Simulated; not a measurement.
Predict the output of the script below (unnamed code's Python interface).

Input file `c2h5ns.xyz`:
```text
9

C    -0.31440    0.80650   -0.58750
N     0.76100   -0.03350   -0.29640
C    -0.02490   -0.96800    0.51970
S    -1.33390   -0.61410   -0.54300
H    -0.29330    1.34480   -1.58620
H    -0.58090    1.61220    0.17210
H     1.56830    0.42310    0.17990
H     0.42470   -1.97770    0.50690
H    -0.11800   -0.63960    1.61730
```

`bde_c2h5ns.py`:
```python
# -*- coding: utf-8 -*-
"""Cost of removing each kind of hydrogen from C2H5NS, fragments frozen."""

import dft as az


def energy_of(molecule, charge=0, unpaired=0):
    calc = molecule.calculation().basis(gaussian="def2-SVPD").functional("cam_b3lyp")
    if charge:
        calc = calc.charge(charge)
    if unpaired:
        calc = calc.spin("collinear", total=unpaired)
    return calc.run().report["free_energy_ev"]

def without(molecule, index):
    rest = az.Crystal.molecule()
    for i, site in enumerate(molecule.cartesian_sites):
        if i != index:
            rest = rest.atom(site.symbol, site.position_ang)
    return rest

geometry = az.Crystal.molecule_from_extxyz("c2h5ns.xyz")

whole = energy_of(geometry, 0)
hydrogen = energy_of(az.Crystal.molecule().atom("H", (0, 0, 0)), 0, 1)
print(f"E(molecule) = {whole:.5f} eV, E(H) = {hydrogen:.5f} eV")
for index in [8, 6]:
    radical = energy_of(without(geometry, index), 0, 1)
    print(f"H{index}: homolysis {96.485332 * (radical + hydrogen - whole):.1f} kJ/mol")
    anion = energy_of(without(geometry, index), -1)
    print(f"H{index}: loss of a proton {96.485332 * (anion - whole):.1f} kJ/mol")
```

`python bde_c2h5ns.py` gives:
```text
E(molecule) = -14471.60024 eV, E(H) = -13.54842 eV
H8: homolysis 415.6 kJ/mol
H8: loss of a proton 1725.5 kJ/mol
H6: homolysis 407.9 kJ/mol
H6: loss of a proton 1656.9 kJ/mol
```

Notes:
- Total energies depend on the basis set; only differences at equal settings carry meaning.
- The geometry is a force-field or estimated start, not a minimum of this method, and the basis set is short of its limit. All parts are taken at fixed geometry, without zero-point energy.
- Finished in 33 s on 1 thread of Arm Neoverse V1, on a shared host, peak memory 0.41 GiB.

(A comment or docstring line of the script was reworded after the run, the code is as it ran; lines on the test bed's own set-up are left out of the output.)
